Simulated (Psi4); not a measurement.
**BCl2F (dichlorofluoroborane): MP2/def2-TZVP (density fitting for correlation, ints tolerance 1e-10, sweep point 5)**

Aim: the vertical electron affinity of BCl2F (dichlorofluoroborane) at MP2/def2-TZVP (density fitting for correlation, ints tolerance 1e-10, sweep point 5), from 2 runs. 

The results are computed with Psi4 1.11.

4 further runs of the same task are left out: 4 set aside as unsound or not needed.

**1. Starting point**

BCl2F: 4 atoms, total charge 0, spin state singlet. As SMILES, `FB(Cl)Cl`. The shape is that of a PBE0-D4/def2-TZVP optimisation.

Bond lengths: F1–B2 1.310 Å, B2–Cl3 1.739 Å, B2–Cl4 1.739 Å. Angles: F1–B2–Cl3 119.3°, F1–B2–Cl4 119.3°, Cl3–B2–Cl4 121.5°.

**2. A single-point energy at MP2/def2-TZVP (density fitting for correlation, ints tolerance 1e-10, sweep point 5)**

Contents of calc.py:

```python
import psi4

psi4.set_memory('1600 MB')
psi4.set_num_threads(1)
psi4.set_output_file('output.dat', False)

molecule = psi4.geometry("""
0 1
F      0.114370    -1.165320    -0.781190
B      0.007910    -0.080610    -0.054040
Cl    -1.549540     0.373780     0.571420
Cl     1.427260     0.872140     0.263810
symmetry c1
""")

psi4.set_options({
    'basis': 'def2-TZVP',
    'puream': True,
    'scf_type': 'direct',
    'num_frozen_docc': 12,
    'ints_tolerance': 1e-10,
    'maxiter': 60,
})

result, w = psi4.energy('mp2', return_wfn=True)
print(f'total energy {result:.8f} hartree = {result * 27.211386:.5f} eV')
for k, v in sorted(psi4.core.scalar_variables().items()):
    print(f'{k:45s} {v:18.10f}')
```

The run is started by

```sh
python calc.py
```

output.dat:

```text
[...]
  Running in c1 symmetry.
[...]
  Nuclear repulsion =  181.669072785720459
[...]
  Multiplicity = 1
[...]
  Nalpha       = 24
  Nbeta        = 24
[...]
    Number of basis functions: 136
[...]
   @DF-RHF iter   1: -1043.30076542543293   -4.44207e-01   2.77581e-03 DIIS/ADIIS
[...]
   @RHF iter  17: -1043.34873929563810   -5.22959e-12   6.65776e-09 DIIS
[...]
    Orbital Energies [Eh]
    ---------------------
    Doubly Occupied:
       1A   -104.857588     2A   -104.857588     3A    -26.338960
       4A    -10.587809     5A    -10.587799     6A     -8.054581
       7A     -8.054580     8A     -8.053439     9A     -8.053438
      10A     -8.053266    11A     -8.053264    12A     -7.775312
      13A     -1.658084    14A     -1.160227    15A     -1.122762
      16A     -0.818222    17A     -0.735745    18A     -0.717868
      19A     -0.664481    20A     -0.564327    21A     -0.525303
      22A     -0.512718    23A     -0.485790    24A     -0.472046
[...]
  @RHF Final Energy: -1043.34873929563810
   => Energetics <=
    Nuclear Repulsion Energy =            181.6690727857204593
    One-Electron Energy =               -1804.5052256118287914
    Two-Electron Energy =                 579.4874135304703486
    Total Energy =                      -1043.3487392956380972
[...]
 Multipole Moments:
 ------------------------------------------------------------------------------------
     Multipole            Electronic (a.u.)      Nuclear  (a.u.)        Total (a.u.)
 ------------------------------------------------------------------------------------
 L = 1.  Multiply by 2.5417464519 to convert [e a0] to [Debye]
 Dipole X            :          0.0675043           -0.0786930           -0.0111886
 Dipole Y            :         -0.6878300            0.8018151            0.1139851
 Dipole Z            :         -0.4611064            0.5375133            0.0764070
 Magnitude           :                                                    0.1376801
[...]
```

Standard output:

```text
total energy -1044.05916252 hartree = -28410.29688 eV
CURRENT CORRELATION ENERGY                         -0.7104232249
CURRENT ENERGY                                  -1044.0591625205
CURRENT REFERENCE ENERGY                        -1043.3487392956
CUSTOM SCS-MP2 CORRELATION ENERGY                  -0.6914802577
CUSTOM SCS-MP2 TOTAL ENERGY                     -1044.0402195533
DD SOLVATION ENERGY                                 0.0000000000
HF KINETIC ENERGY                                1043.3277227533
HF POTENTIAL ENERGY                             -2086.6764620490
HF TOTAL ENERGY                                 -1043.3487392956
HF VIRIAL RATIO                                     2.0000201438
MP2 CORRELATION ENERGY                             -0.7104232249
MP2 DOUBLES ENERGY                                 -0.7104232249
MP2 OPPOSITE-SPIN CORRELATION ENERGY               -0.5246221339
MP2 SAME-SPIN CORRELATION ENERGY                   -0.1858010910
MP2 SINGLES ENERGY                                 -0.0000000000
MP2 TOTAL ENERGY                                -1044.0591625205
NUCLEAR REPULSION ENERGY                          181.6690727857
ONE-ELECTRON ENERGY                             -1804.5052256118
PCM POLARIZATION ENERGY                             0.0000000000
PE ENERGY                                           0.0000000000
SCF ITERATION ENERGY                            -1043.3487392956
SCF ITERATIONS                                     17.0000000000
SCF TOTAL ENERGY                                -1043.3487392956
SCS-MP2 CORRELATION ENERGY                         -0.6914802577
SCS-MP2 TOTAL ENERGY                            -1044.0402195533
TWO-ELECTRON ENERGY                               579.4874135305
```

It took 20 s on 1 thread of Intel Xeon at 2.70GHz, shared host; peak memory 0.26 GiB.

**3. The doublet anion, same level**

Contents of run.py:

```python
import psi4

psi4.set_memory('1600 MB')
psi4.set_num_threads(1)
psi4.set_output_file('run.log', False)

mol = psi4.geometry("""
-1 2
F      0.114370    -1.165320    -0.781190
B      0.007910    -0.080610    -0.054040
Cl    -1.549540     0.373780     0.571420
Cl     1.427260     0.872140     0.263810
symmetry c1
""")

psi4.set_options({
    'reference': 'uhf',
    'puream': True,
    'scf_type': 'direct',
    'num_frozen_docc': 12,
    'ints_tolerance': 1e-10,
    'maxiter': 100,
})

e_tot, wfn = psi4.energy('mp2/def2-TZVP', return_wfn=True)
print(f'total energy {e_tot:.8f} hartree = {e_tot * 27.211386:.5f} eV')
```

The run is started by

```sh
python run.py
```

run.log:

```text
[...]
  Running in c1 symmetry.
[...]
  Nuclear repulsion =  181.669072785720459
[...]
  Multiplicity = 2
[...]
  Nalpha       = 25
  Nbeta        = 24
[...]
    Number of basis functions: 136
[...]
   @DF-UHF iter   1: -1043.20907185686769   -3.52513e-01   3.05281e-03 DIIS/ADIIS
[...]
   @UHF iter  21: -1043.27856865671606   -5.00222e-12   4.53701e-09 DIIS
[...]
   @S^2 Observed:                7.647441923E-01
[...]
    Orbital Energies [Eh]
    ---------------------
    Alpha Occupied:
       1A   -104.611011     2A   -104.611011     3A    -26.066276
       4A    -10.341005     5A    -10.340997     6A     -7.808408
       7A     -7.808405     8A     -7.807203     9A     -7.807202
      10A     -7.806810    11A     -7.806810    12A     -7.426905
      13A     -1.395369    14A     -0.913318    15A     -0.876522
      16A     -0.561791    17A     -0.490214    18A     -0.476584
      19A     -0.423060    20A     -0.313962    21A     -0.311288
      22A     -0.276353    23A     -0.266672    24A     -0.237077
      25A      0.029539
    Alpha Virtual:
[...]
  @UHF Final Energy: -1043.27856865671606
   => Energetics <=
    Nuclear Repulsion Energy =            181.6690727857204593
    One-Electron Energy =               -1816.5583021206825833
    Two-Electron Energy =                 591.6106606782462904
    Total Energy =                      -1043.2785686567158336
  UHF NO Occupations:
  HONO-2 :   23  A 1.9985806
  HONO-1 :   24  A 1.9959050
[...]
 Multipole Moments:
 ------------------------------------------------------------------------------------
     Multipole            Electronic (a.u.)      Nuclear  (a.u.)        Total (a.u.)
 ------------------------------------------------------------------------------------
 L = 1.  Multiply by 2.5417464519 to convert [e a0] to [Debye]
 Dipole X            :          0.0679864           -0.0786930           -0.0107066
 Dipole Y            :         -0.6927042            0.8018151            0.1091110
 Dipole Z            :         -0.4643431            0.5375133            0.0731702
 Magnitude           :                                                    0.1318094
[...]
```

On the terminal:

```text
total energy -1044.00355906 hartree = -28408.78383 eV
```

It took 22 s on 1 thread of Intel Xeon at 2.70GHz, shared host; peak memory 0.26 GiB.

**4. Results**

At MP2/def2-TZVP (density fitting for correlation, ints tolerance 1e-10, sweep point 5), 12 core orbitals frozen:

| quantity | value |
| --- | --- |
| singlet BCl2F: total energy | -1044.05916 Eh |
| singlet BCl2F: HOMO energy (Hartree–Fock orbitals) | -12.85 eV |
| singlet BCl2F: LUMO energy (Hartree–Fock orbitals) | 2.87 eV |
| singlet BCl2F: HOMO–LUMO gap (Hartree–Fock orbitals) | 15.72 eV |
| singlet BCl2F: correlation energy (12 core orbitals frozen) | -710.4 mEh |
| doublet anion: total energy | -1044.00356 Eh |
| doublet anion: HOMO energy (Hartree–Fock orbitals) (highest over α and β) | 0.80 eV |
| doublet anion: LUMO energy (Hartree–Fock orbitals) (lowest over α and β) | 8.27 eV |
| doublet anion: correlation energy (12 core orbitals frozen) | -725.0 mEh |
| doublet anion: ⟨S²⟩ of the reference determinant | 0.765 |
| vertical electron affinity (to the doublet anion) | -1.513 eV |

What this shows: The anion lies 1.51 eV (146 kJ/mol) above the neutral: the electron isn't bound at this level, and such a value depends on the basis. Without diffuse functions anions come out too high. The HOMO (doublet anion) lies at positive energy, 0.80 eV: the electron is unbound at this level or held by a compact basis; values depend on the basis.
